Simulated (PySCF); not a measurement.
# Ra³⁺ at other levels of theory

What do other methods print for Ra³⁺?

The runs use PySCF 2.14.0; each script names its method and basis.

9 further runs of the same task are left out: 4 for a known fault of the program, 5 that didn't finish.

## Step 1: The atom

Ra³⁺: 1 atom, charge 3, spin multiplicity 2.

## Step 2: Base script

The input, input.py:

```python
from pyscf import gto, dft

mol = gto.M(
    atom='Ra 0 0 0',
    basis='jorge-dzp',
    charge=3,
    spin=1,
    verbose=3,
)
mf = dft.UKS(mol, xc='x3lyp')
mf.kernel()
mf.dip_moment()
print('orbital energies (hartree):', [e[max(0, n-3):n+3].round(4) for e, n in zip(mf.mo_energy, mol.nelec)])
```

Command:

```
OMP_NUM_THREADS=1 python input.py
```

The log of this run is left out.

In short: E(SCF) = -23085.041817 Eh, ⟨S²⟩ = 0.750.

No relativity is included for the heavy element.

## Step 3: Pw6b95

Run 1 changes functional: x3lyp → pw6b95.

Edit input.py of step 2 so:

```diff
@@ -9,3 +9,3 @@
 )
-mf = dft.UKS(mol, xc='x3lyp')
+mf = dft.UKS(mol, xc='pw6b95')
 mf.kernel()
```

Command:

```
OMP_NUM_THREADS=1 python input.py
```

Output:

```text
WARN: HOMO -0.899681265386198 >= LUMO -0.899681265386576

converged SCF energy = -23089.8613317478  <S^2> = 0.7504501  2S+1 = 2.0004501

WARN: System has nonzero charge 3; the dipole moment is origin-dependent.
Location of origin: [0. 0. 0.]

Dipole moment(X, Y, Z, Debye):  0.00000,  0.00000,  0.00000
orbital energies (hartree): [array([-1.5237, -1.4711, -1.4711, -0.6921, -0.6845, -0.6845]), array([-1.9133, -1.4546, -1.4546, -1.3611, -0.67  , -0.6673])]
```

It took 3.9 s on 1 thread of Arm Neoverse V1, shared host.

Result: E(SCF) = -23089.861332 Eh, ⟨S²⟩ = 0.750.

## Step 4: M062x

Run 2 changes functional: x3lyp → m062x.

Edit input.py of step 2 so:

```diff
@@ -9,3 +9,3 @@
 )
-mf = dft.UKS(mol, xc='x3lyp')
+mf = dft.UKS(mol, xc='m062x')
 mf.kernel()
```

Command:

```
OMP_NUM_THREADS=1 python input.py
```

Output:

```text
WARN: HOMO -0.957059226437625 >= LUMO -0.957059226438301

converged SCF energy = -23086.7643193869  <S^2> = 0.75111764  2S+1 = 2.0011173

WARN: System has nonzero charge 3; the dipole moment is origin-dependent.
Location of origin: [0. 0. 0.]

Dipole moment(X, Y, Z, Debye):  0.00000,  0.00000,  0.00000
orbital energies (hartree): [array([-1.5792, -1.5276, -1.5276, -0.65  , -0.6444, -0.6444]), array([-1.9739, -1.507 , -1.507 , -1.2943, -0.6836, -0.6483])]
```

It took 4.1 s on 1 thread of Arm Neoverse V1, shared host.

This run: E(SCF) = -23086.764319 Eh, ⟨S²⟩ = 0.751.

## Step 5: Mn15l

Run 3 changes functional: x3lyp → mn15l.

Edit input.py of step 2 so:

```diff
@@ -9,3 +9,3 @@
 )
-mf = dft.UKS(mol, xc='x3lyp')
+mf = dft.UKS(mol, xc='mn15l')
 mf.kernel()
```

Command:

```
OMP_NUM_THREADS=1 python input.py
```

Output:

```text
WARN: HOMO -0.838000167843488 >= LUMO -0.838000167844306

converged SCF energy = -23085.749227562  <S^2> = 0.75127368  2S+1 = 2.0012733

WARN: System has nonzero charge 3; the dipole moment is origin-dependent.
Location of origin: [0. 0. 0.]

Dipole moment(X, Y, Z, Debye): -0.00000, -0.00000, -0.00000
orbital energies (hartree): [array([-1.4764, -1.4266, -1.4266, -0.7014, -0.6911, -0.6911]), array([-1.8313, -1.3997, -1.3997, -1.3611, -0.6642, -0.6642])]
```

Run time: 3.9 s. Hardware: 1 thread of Arm Neoverse V1, shared host.

This run: E(SCF) = -23085.749228 Eh, ⟨S²⟩ = 0.751.

## Step 6: CASCI (ROHF)

Run 4 changes step after the SCF: none → casci; SCF type: UKS → ROHF; functional: x3lyp → none (Hartree–Fock); active space: none → 5 electrons in 4 orbitals.

The input, input.py:

```python
from pyscf import gto, scf, mcscf

mol = gto.M(
    atom='Ra 0 0 0',
    basis='jorge-dzp',
    charge=3,
    spin=1,
    verbose=3,
)
mf = scf.ROHF(mol)
mf.kernel()
mc = mcscf.CASCI(mf, 4, 5)
mc.kernel()
mc.analyze()
mf.dip_moment()
print('orbital energies (hartree):', mf.mo_energy[..., max(0, mol.nelec[1]-3):mol.nelec[0]+3].round(4))
```

Command:

```
OMP_NUM_THREADS=1 python input.py
```

Output:

```text
converged SCF energy = -23081.0585343469
CASCI E = -23081.0587897396  E(CI) = -12.1203234295608  S^2 = 0.7500000

WARN: System has nonzero charge 3; the dipole moment is origin-dependent.
Location of origin: [0. 0. 0.]

Dipole moment(X, Y, Z, Debye): -0.00000,  0.00000,  0.00000
orbital energies (hartree): [-2.1264 -1.577  -1.577  -1.4119 -0.5579 -0.5529 -0.5529]
```

Run time: 1.6 s. Hardware: 1 thread of Arm Neoverse V1, shared host.

Result: E(SCF) = -23081.058534 Eh, E(CAS) − E(SCF) = -0.00026 Eh.

## Step 7: Comparison

```csv
run,E(SCF) (hartree),from base (eV),"gap, α spin (eV)",after the SCF
base,-23085.041817,0,20.42,n/a
pw6b95,-23089.861332,not comparable,21.20,n/a
m062x,-23086.764319,not comparable,23.88,n/a
mn15l,-23085.749228,not comparable,19.73,n/a
CASCI (ROHF),-23081.058534,not comparable,n/a,CASCI correlation -0.007 eV
```

Wall time on 1 thread of Arm Neoverse V1, shared host, start-up included: base 3.1 s; pw6b95 3.9 s; m062x 4.1 s; mn15l 3.9 s; CASCI (ROHF) 1.6 s.

What this shows: The α-spin gap between the frontier levels is 19.7 eV with mn15l (0 % exact exchange) and 23.9 eV with m062x (54 %): exact exchange opens it. A lower total energy from another functional means nothing by itself.
